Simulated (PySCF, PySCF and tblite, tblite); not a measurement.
# C₉H₁₂: telling isomers apart by computed NMR

Aim: see whether computed shieldings tell isomers of C₉H₁₂ apart.

Computed with tblite 0.8.0 (tight binding) and PySCF 2.14.0 (DFT, with response routines of our own); each step states its level. Atoms count from 0 throughout.

### 1 The molecule as given

21 atoms, charge 0, multiplicity 1; geometry from: MMFF94s geometry. This is the first candidate.

Bonds of the start (Å): C0–C1 1.52, C0–H10 1.09, C0–H11 1.09, C0–H9 1.11, C1–C2 1.52, C1–H12 1.11, C1–H13 1.09, C2–C3 1.41, C2–C8 1.40, C3–C4 1.40, C3–H14 1.08, C4–C5 1.39, C4–H15 1.09, C5–C6 1.51, C5–C7 1.40, C6–H16 1.10, C6–H17 1.09, C6–H18 1.10, C7–C8 1.40, C7–H19 1.09, C8–H20 1.09.

### 2 GFN2-xTB relaxation, isomer A, conformer 1

Job settings and geometry (Å):

```
{"job": {"xc": "GFN2-xTB", "basis": "xTB", "kind": "relax"}, "charge": 0, "multiplicity": 1}
C     -3.029600     0.509300     0.531000
C     -2.349000    -0.514900    -0.354000
C     -0.838900    -0.341700    -0.342500
C     -0.235500     0.509800    -1.291200
C      1.149400     0.681300    -1.266300
C      1.941900     0.021500    -0.334800
C      3.430600     0.246100    -0.305300
C      1.338800    -0.796400     0.622000
C     -0.047700    -0.985400     0.610500
H     -4.125700     0.355200     0.518300
H     -2.839000     1.528700     0.181400
H     -2.706100     0.437500     1.573700
H     -2.598000    -1.527900     0.014200
H     -2.721000    -0.451400    -1.373100
H     -0.836400     1.034300    -2.022700
H      1.601100     1.346000    -1.995800
H      3.950300    -0.640700     0.079500
H      3.814900     0.435700    -1.306900
H      3.667700     1.097400     0.349400
H      1.934300    -1.306200     1.379000
H     -0.511100    -1.621300     1.361200
```

The run is started by

```bash
> OMP_NUM_THREADS=1 python ens_run.py task.json out
```

One launch serves the whole session.

Standard output:

```text
step      E/eV     max force
  0    -690.70262    1.103
  1    -690.74242    0.477
  2    -690.75486    0.303
  3    -690.76586    0.193
  4    -690.76844    0.070
  5    -690.76920    0.057
  6    -690.76984    0.051
  7    -690.77027    0.048
  8    -690.77054    0.048
  9    -690.77079    0.049
 10    -690.77109    0.053
 11    -690.77134    0.036
 12    -690.77134    0.036
 13    -690.77142    0.021
 14    -690.77149    0.019
 15    -690.77155    0.016
 16    -690.77161    0.014
 17    -690.77165    0.013
 18    -690.77169    0.020
 19    -690.77174    0.022
 20    -690.77180    0.018
 21    -690.77188    0.020
 22    -690.77196    0.021
 23    -690.77206    0.028
 24    -690.77215    0.027
 25    -690.77221    0.018
 26    -690.77225    0.020
 27    -690.77229    0.018
 28    -690.77233    0.018
 29    -690.77237    0.016
 30    -690.77240    0.013
 31    -690.77244    0.013
 32    -690.77247    0.013
 33    -690.77250    0.013
 34    -690.77253    0.011
 35    -690.77255    0.009
 36    -690.77257    0.011
 37    -690.77259    0.013
 38    -690.77261    0.013
 39    -690.77264    0.010
 40    -690.77266    0.011
 41    -690.77269    0.013
 42    -690.77273    0.016
 43    -690.77278    0.016
 44    -690.77282    0.014
 45    -690.77286    0.012
 46    -690.77288    0.011
 47    -690.77290    0.010
 48    -690.77292    0.013
 49    -690.77294    0.012
 50    -690.77295    0.008
 51    -690.77296    0.007
 52    -690.77297    0.007
 53    -690.77298    0.007
 54    -690.77298    0.006
 55    -690.77299    0.006
 56    -690.77300    0.006
 57    -690.77300    0.004
 58    -690.77300    0.003
```

Relaxing gained 0.070 eV and moved the atoms by 0.04 Å on average (rms).

### 3 Shieldings, isomer A, conformer 1: PBE0/6-31G*

Job settings and geometry (Å):

```
{"job": {"xc": "PBE0", "basis": "6-31G*", "kind": "nmr", "pop": true}, "charge": 0, "multiplicity": 1}
C     -3.002110     0.524225     0.538671
C     -2.343022    -0.530791    -0.352041
C     -0.850968    -0.355941    -0.358393
C     -0.236506     0.478874    -1.282129
C      1.132526     0.670556    -1.263839
C      1.927895     0.034862    -0.319328
C      3.409735     0.259279    -0.286179
C      1.312651    -0.797964     0.606266
C     -0.056477    -0.989420     0.587764
H     -4.082607     0.398866     0.544238
H     -2.769485     1.523098     0.176087
H     -2.636776     0.438433     1.559715
H     -2.597681    -1.525537     0.019866
H     -2.731114    -0.436702    -1.368521
H     -0.837063     0.980615    -2.028145
H      1.591432     1.321800    -1.994751
H      3.925883    -0.612423     0.109815
H      3.792274     0.474236    -1.281454
H      3.644050     1.109736     0.355507
H      1.913448    -1.304206     1.349087
H     -0.515005    -1.644653     1.315497
```

Standard output:

```text
coarse grid: 17216 points
cycle   1  E = -349.7807501432  dE =  1.320e+00  |g| = 4.624e-01  |ddm| = 4.291e+00
cycle   2  E = -349.7869154173  dE = -6.165e-03  |g| = 4.499e-01  |ddm| = 1.065e+00
cycle   3  E = -349.8424767275  dE = -5.556e-02  |g| = 2.753e-02  |ddm| = 5.672e-01
cycle   4  E = -349.8425099120  dE = -3.318e-05  |g| = 2.459e-02  |ddm| = 5.238e-02
cycle   5  E = -349.8426595293  dE = -1.496e-04  |g| = 6.365e-03  |ddm| = 3.084e-02
cycle   6  E = -349.8426698335  dE = -1.030e-05  |g| = 1.983e-03  |ddm| = 8.716e-03
cycle   7  E = -349.8426708331  dE = -9.996e-07  |g| = 2.786e-04  |ddm| = 2.027e-03
final grid: 165336 points
cycle   8  E = -349.7615701895  dE = -4.066e-05  |g| = 8.847e-03  |ddm| = 3.123e-02
cycle   9  E = -349.7615707458  dE = -5.564e-07  |g| = 8.946e-03  |ddm| = 2.030e-02
cycle  10  E = -349.7615924826  dE = -2.174e-05  |g| = 6.309e-04  |ddm| = 1.027e-02
cycle  11  E = -349.7615925654  dE = -8.278e-08  |g| = 2.840e-04  |ddm| = 9.198e-04
cycle  12  E = -349.7615925856  dE = -2.018e-08  |g| = 8.103e-05  |ddm| = 3.670e-04
cycle  13  E = -349.7615925872  dE = -1.588e-09  |g| = 2.934e-05  |ddm| = 1.119e-04
cycle  14  E = -349.7615925874  dE = -2.185e-10  |g| = 4.956e-06  |ddm| = 3.265e-05
converged SCF energy = -349.7615925874

GIAO shielding tensors (ppm)
atom      isotropic    diamagn.    paramagn.     s11        s22        s33       span
  0 C      175.182     247.499     -72.317    164.710    166.184    194.653     29.943
  1 C      163.798     248.153     -84.355    149.362    160.374    181.658     32.297
  2 C       61.702     252.798    -191.096    -20.255     19.580    185.781    206.036
  3 C       74.121     261.389    -187.269    -17.644     66.020    173.986    191.630
  4 C       73.048     259.997    -186.948    -19.014     65.083    173.076    192.089
  5 C       68.027     251.669    -183.642    -21.152     38.157    187.076    208.227
  6 C      173.498     251.025     -77.527    153.308    170.614    196.574     43.266
  7 C       73.044     260.265    -187.221    -19.004     65.109    173.028    192.032
  8 C       74.105     261.633    -187.528    -17.666     66.029    173.950    191.616
  9 H       31.050      29.314       1.736     27.161     27.603     38.386     11.225
 10 H       31.237      30.357       0.880     26.749     30.917     36.046      9.297
 11 H       31.237      30.390       0.847     26.752     30.914     36.046      9.294
 12 H       29.733      31.006      -1.273     25.715     29.052     34.432      8.717
 13 H       29.733      30.921      -1.188     25.717     29.049     34.432      8.715
 14 H       25.175      32.358      -7.183     21.334     24.428     29.763      8.429
 15 H       25.168      31.166      -5.998     21.254     24.787     29.461      8.207
 16 H       30.213      29.015       1.198     25.145     30.100     35.395     10.251
 17 H       30.208      28.888       1.320     25.138     30.093     35.393     10.254
 18 H       29.817      29.343       0.474     26.887     27.021     35.542      8.655
 19 H       25.169      31.648      -6.479     21.256     24.792     29.459      8.203
 20 H       25.174      32.823      -7.649     21.334     24.427     29.759      8.425
```

Run time: 23 s. Hardware: 1 thread of Arm Neoverse V1, shared host.

This run: HOMO -6.40 eV, LUMO 0.37 eV; dipole 0.12 D.

### 4 Boltzmann average, isomer A: properties at PBE0/6-31G*

Job settings and geometry (Å):

```
{"job": {"study": "conf", "smiles": "CCc1ccc(C)cc1", "search": {"seed": 1806, "n_embed": 60, "ff_keep": 14, "window": 2.5, "nmax": 6, "temps": [250, 298.15, 350], "t_ref": 298.15, "order": 0.0005}, "level": {"nmr": {"xc": "PBE0", "basis": "6-31G*"}}, "kind": "conf"}, "charge": 0, "multiplicity": 1}
C     -3.002110     0.524225     0.538671
C     -2.343022    -0.530791    -0.352041
C     -0.850968    -0.355941    -0.358393
C     -0.236506     0.478874    -1.282129
C      1.132526     0.670556    -1.263839
C      1.927895     0.034862    -0.319328
C      3.409735     0.259279    -0.286179
C      1.312651    -0.797964     0.606266
C     -0.056477    -0.989420     0.587764
H     -4.082607     0.398866     0.544238
H     -2.769485     1.523098     0.176087
H     -2.636776     0.438433     1.559715
H     -2.597681    -1.525537     0.019866
H     -2.731114    -0.436702    -1.368521
H     -0.837063     0.980615    -2.028145
H      1.591432     1.321800    -1.994751
H      3.925883    -0.612423     0.109815
H      3.792274     0.474236    -1.281454
H      3.644050     1.109736     0.355507
H      1.913448    -1.304206     1.349087
H     -0.515005    -1.644653     1.315497
```

Standard output:

```text
conformer  sym    E(xTB)   E(DFT)   G(298.15 K)  weight  dipole/D
    1     Cs      0.000    0.000    0.000   1.0000    0.118

mean shielding (ppm) by class
class atoms           250 K   298.15 K      350 K
  0 C  0            175.182    175.182    175.182
  1 C  1            163.798    163.798    163.798
  2 C  2             61.702     61.702     61.702
  3 C  3,8           74.113     74.113     74.113
  4 C  4,7           73.046     73.046     73.046
  5 C  5             68.027     68.027     68.027
  6 C  6            173.499    173.499    173.499
  7 H  9,10,11       31.175     31.175     31.175
  8 H  12,13         29.733     29.733     29.733
  9 H  14,20         25.174     25.174     25.174
 10 H  15,19         25.168     25.168     25.168
 11 H  16,17,18      30.079     30.079     30.079
```

The search (ETKDG and KDG, MMFF94s, GFN2-xTB) embedded 60 structures, kept 1 distinct ones after the force field and 1 after xTB; 1 was carried on (window 2.5 kcal/mol at the search's own energies). Energies: PBE0/6-31G* with D3(BJ).

Conformer by conformer (298 K):

| no. | group | mirror pair | ΔE xTB | ΔE DFT | ΔG | weight (%) | μ (D) | C0–C1–C2–C3 (°) | A, B, C (GHz) |
| --- | --- | --- | --- | --- | --- | --- | --- | --- | --- |
| 1 | Cs | no | 0.00 | 0.00 | 0.00 | 100.0 | 0.12 | -89 | 4.36, 0.96, 0.85 |

Energies in kcal/mol. ΔG holds xTB vibrations and rotation, symmetry numbers and mirror pairs.

Shifts against references run at the same level (13C TMS 196.4, 1H TMS 32.41 ppm of shielding), by class of atoms, at 298 K:

| atoms | environment | average |
| --- | --- | --- |
| C2 | substituted aromatic carbon | 134.7 |
| C5 | substituted aromatic carbon | 128.4 |
| C4, C7 | aromatic CH | 123.3 |
| C3, C8 | aromatic CH | 122.3 |
| C1 | sp3 CH2 on an aromatic ring | 32.6 |
| C6 | methyl carbon on an aromatic ring | 22.9 |
| C0 | methyl carbon | 21.2 |
| H15, H19 | hydrogen on an aromatic CH | 7.24 |
| H14, H20 | hydrogen on an aromatic CH | 7.24 |
| H12, H13 | hydrogen on an sp3 CH2 on an aromatic ring | 2.68 |
| H16, H17, H18 | hydrogen on a methyl carbon on an aromatic ring | 2.33 |
| H9, H10, H11 | hydrogen on a methyl carbon | 1.24 |

Effective distances for nuclear Overhauser effects, ⟨r⁻⁶⟩^(−1/6) over all pairs of two classes (Å): H9···H12 2.61; H12···H14 2.72; H14···H15 2.75; H15···H16 2.82; H9···H14 3.43.

### 5 GFN2-xTB relaxation, isomer B, conformer 1

Job settings and geometry (Å):

```
{"job": {"xc": "GFN2-xTB", "basis": "xTB", "kind": "relax"}, "charge": 0, "multiplicity": 1}
C     -2.553200    -0.098400     0.079700
C     -1.413100     0.269900     0.995200
C     -0.067900    -0.197300     0.457000
C      0.344700    -1.498000     0.725300
C      1.556700    -1.991100     0.251700
C      2.360700    -1.170500    -0.538000
C      1.960000     0.134800    -0.832000
C      0.743700     0.637400    -0.343900
C      0.355600     2.043300    -0.684300
H     -3.513400     0.248600     0.510900
H     -2.447700     0.364400    -0.906900
H     -2.635000    -1.182200    -0.062100
H     -1.404300     1.346700     1.198100
H     -1.567500    -0.194700     1.985500
H     -0.278700    -2.152300     1.343200
H      1.867300    -3.003600     0.484600
H      3.313600    -1.538900    -0.913700
H      2.605100     0.751700    -1.439500
H      0.374000     2.672200     0.220400
H      1.043500     2.489600    -1.408500
H     -0.653100     2.085400    -1.123100
```

Standard output:

```text
step      E/eV     max force
  0    -690.65989    1.064
  1    -690.70122    0.372
  2    -690.71084    0.249
  3    -690.72109    0.208
  4    -690.72416    0.114
  5    -690.72587    0.076
  6    -690.72736    0.103
  7    -690.72834    0.068
  8    -690.72883    0.053
  9    -690.72916    0.049
 10    -690.72946    0.063
 11    -690.72970    0.045
 12    -690.72985    0.032
 13    -690.72985    0.032
 14    -690.72992    0.020
 15    -690.73010    0.023
 16    -690.73017    0.029
 17    -690.73036    0.033
 18    -690.73049    0.025
 19    -690.73061    0.026
 20    -690.73075    0.034
 21    -690.73094    0.035
 22    -690.73111    0.032
 23    -690.73123    0.027
 24    -690.73132    0.026
 25    -690.73141    0.028
 26    -690.73151    0.022
 27    -690.73158    0.020
 28    -690.73162    0.020
 29    -690.73166    0.018
 30    -690.73170    0.018
 31    -690.73175    0.017
 32    -690.73180    0.016
 33    -690.73186    0.019
 34    -690.73191    0.019
 35    -690.73197    0.017
 36    -690.73201    0.014
 37    -690.73206    0.015
 38    -690.73211    0.017
 39    -690.73215    0.015
 40    -690.73219    0.010
 41    -690.73221    0.010
 42    -690.73223    0.009
 43    -690.73225    0.012
 44    -690.73227    0.012
 45    -690.73229    0.010
 46    -690.73231    0.014
 47    -690.73233    0.013
 48    -690.73235    0.009
 49    -690.73236    0.007
 50    -690.73237    0.008
 51    -690.73238    0.007
 52    -690.73238    0.006
 53    -690.73239    0.009
 54    -690.73240    0.010
 55    -690.73242    0.009
 56    -690.73243    0.010
 57    -690.73244    0.007
 58    -690.73245    0.006
 59    -690.73245    0.006
 60    -690.73246    0.005
 61    -690.73246    0.005
 62    -690.73246    0.004
 63    -690.73247    0.003
```

Gain 0.073 eV; displacement 0.04 Å root mean square.

**GFN2-xTB relaxation, isomer B, conformer 2**

Job settings and geometry (Å):

```
{"job": {"xc": "GFN2-xTB", "basis": "xTB", "kind": "relax"}, "charge": 0, "multiplicity": 1}
C      2.680500    -0.822000     0.285300
C      1.614300     0.285900     0.203100
C      0.185300    -0.147600     0.016500
C     -0.190800    -1.488600    -0.109800
C     -1.523500    -1.874000    -0.277400
C     -2.520900    -0.904900    -0.360300
C     -2.177300     0.445200    -0.250800
C     -0.835800     0.841500    -0.057900
C     -0.527600     2.303300     0.052500
H      2.478900    -1.498300     1.129500
H      2.697400    -1.408600    -0.639000
H      3.660200    -0.381800     0.432700
H      1.675100     0.859900     1.153700
H      1.900900     0.947800    -0.615100
H      0.550500    -2.277900    -0.048100
H     -1.783800    -2.923200    -0.358400
H     -3.551600    -1.192600    -0.497200
H     -2.969400     1.182100    -0.306300
H      0.142000     2.620300    -0.746200
H     -1.433900     2.917800    -0.023000
H     -0.079400     2.532800     1.025700
```

Standard output:

```text
step      E/eV     max force
  0    -690.61505    0.959
  1    -690.65667    0.464
  2    -690.66778    0.282
  3    -690.68127    0.142
  4    -690.68394    0.110
  5    -690.68812    0.143
  6    -690.69043    0.137
  7    -690.69256    0.089
  8    -690.69355    0.072
  9    -690.69430    0.079
 10    -690.69500    0.074
 11    -690.69562    0.045
 12    -690.69605    0.037
 13    -690.69605    0.037
 14    -690.69624    0.035
 15    -690.69675    0.029
 16    -690.69687    0.027
 17    -690.69716    0.031
 18    -690.69729    0.033
 19    -690.69747    0.030
 20    -690.69762    0.027
 21    -690.69774    0.022
 22    -690.69781    0.020
 23    -690.69787    0.018
 24    -690.69794    0.021
 25    -690.69799    0.020
 26    -690.69803    0.014
 27    -690.69805    0.008
 28    -690.69806    0.005
 29    -690.69806    0.003
```

Relaxing gained 0.083 eV and moved the atoms by 0.04 Å on average (rms).

### 6 Shieldings, isomer B, conformer 1: PBE0/6-31G*

Job settings and geometry (Å):

```
{"job": {"xc": "PBE0", "basis": "6-31G*", "kind": "nmr", "pop": false}, "charge": 0, "multiplicity": 1}
C     -2.524228    -0.095098     0.059710
C     -1.388563     0.277425     1.015591
C     -0.064398    -0.187882     0.473332
C      0.354753    -1.482502     0.752619
C      1.542353    -1.979793     0.249191
C      2.333259    -1.173928    -0.549389
C      1.925661     0.116616    -0.833226
C      0.732747     0.625654    -0.335591
C      0.338088     2.036068    -0.663937
H     -3.480913     0.239636     0.455008
H     -2.373255     0.362574    -0.915315
H     -2.562779    -1.173557    -0.076578
H     -1.384125     1.356464     1.171366
H     -1.570293    -0.200202     1.981161
H     -0.263729    -2.109863     1.379691
H      1.848177    -2.989925     0.479143
H      3.264613    -1.547293    -0.949413
H      2.546469     0.744432    -1.457394
H      0.321361     2.649133     0.237468
H      1.048130     2.475979    -1.360101
H     -0.652249     2.073004    -1.113806
```

Standard output:

```text
coarse grid: 17216 points
cycle   1  E = -349.7794004424  dE =  1.327e+00  |g| = 4.628e-01  |ddm| = 4.287e+00
cycle   2  E = -349.7851228281  dE = -5.722e-03  |g| = 4.525e-01  |ddm| = 1.050e+00
cycle   3  E = -349.8410710132  dE = -5.595e-02  |g| = 2.228e-02  |ddm| = 5.529e-01
cycle   4  E = -349.8411245365  dE = -5.352e-05  |g| = 1.649e-02  |ddm| = 4.131e-02
cycle   5  E = -349.8411874413  dE = -6.290e-05  |g| = 6.067e-03  |ddm| = 2.342e-02
cycle   6  E = -349.8411969813  dE = -9.540e-06  |g| = 1.594e-03  |ddm| = 7.677e-03
final grid: 165336 points
cycle   7  E = -349.7602620490  dE = -5.305e-05  |g| = 9.444e-03  |ddm| = 4.005e-02
cycle   8  E = -349.7602606615  dE =  1.387e-06  |g| = 9.925e-03  |ddm| = 2.063e-02
cycle   9  E = -349.7602867821  dE = -2.612e-05  |g| = 1.210e-03  |ddm| = 1.052e-02
cycle  10  E = -349.7602871602  dE = -3.781e-07  |g| = 3.677e-04  |ddm| = 1.704e-03
cycle  11  E = -349.7602871977  dE = -3.750e-08  |g| = 8.135e-05  |ddm| = 5.109e-04
cycle  12  E = -349.7602871992  dE = -1.530e-09  |g| = 3.096e-05  |ddm| = 1.156e-04
cycle  13  E = -349.7602871994  dE = -2.256e-10  |g| = 7.667e-06  |ddm| = 3.482e-05
converged SCF energy = -349.7602871994

GIAO shielding tensors (ppm)
atom      isotropic    diamagn.    paramagn.     s11        s22        s33       span
  0 C      177.924     248.060     -70.136    164.824    174.465    194.483     29.659
  1 C      166.779     249.576     -82.797    156.466    164.099    179.772     23.306
  2 C       60.938     253.220    -192.283    -21.601     22.935    181.479    203.080
  3 C       73.036     261.165    -188.129    -19.471     65.924    172.655    192.126
  4 C       75.604     257.622    -182.017    -19.761     61.678    184.896    204.657
  5 C       76.247     257.402    -181.156    -18.106     62.166    184.680    202.786
  6 C       71.659     259.566    -187.907    -20.778     68.339    167.417    188.196
  7 C       68.322     252.720    -184.398    -19.074     41.446    182.595    201.669
  8 C      174.738     254.135     -79.397    159.099    172.486    192.627     33.528
  9 H       31.073      29.921       1.152     27.092     27.634     38.494     11.402
 10 H       31.203      31.188       0.015     26.051     31.699     35.860      9.809
 11 H       31.258      30.887       0.370     26.447     30.730     36.596     10.149
 12 H       29.567      32.887      -3.320     25.213     30.079     33.410      8.197
 13 H       29.744      31.948      -2.204     25.549     28.597     35.087      9.538
 14 H       25.114      32.441      -7.327     21.144     24.153     30.045      8.901
 15 H       25.134      28.526      -3.393     21.543     25.961     27.897      6.353
 16 H       25.200      27.848      -2.647     21.613     26.153     27.835      6.223
 17 H       25.177      30.904      -5.727     21.200     24.791     29.541      8.341
 18 H       29.868      31.486      -1.617     25.136     29.293     35.176     10.040
 19 H       30.402      31.217      -0.815     25.263     30.141     35.803     10.540
 20 H       29.951      32.486      -2.535     24.357     31.095     34.402     10.045
```

Wall time 21 s (1 thread of Arm Neoverse V1, shared host).

Key values: HOMO -6.52 eV, LUMO 0.39 eV; dipole 0.52 D.

(Part 1 of 3 ends here.)
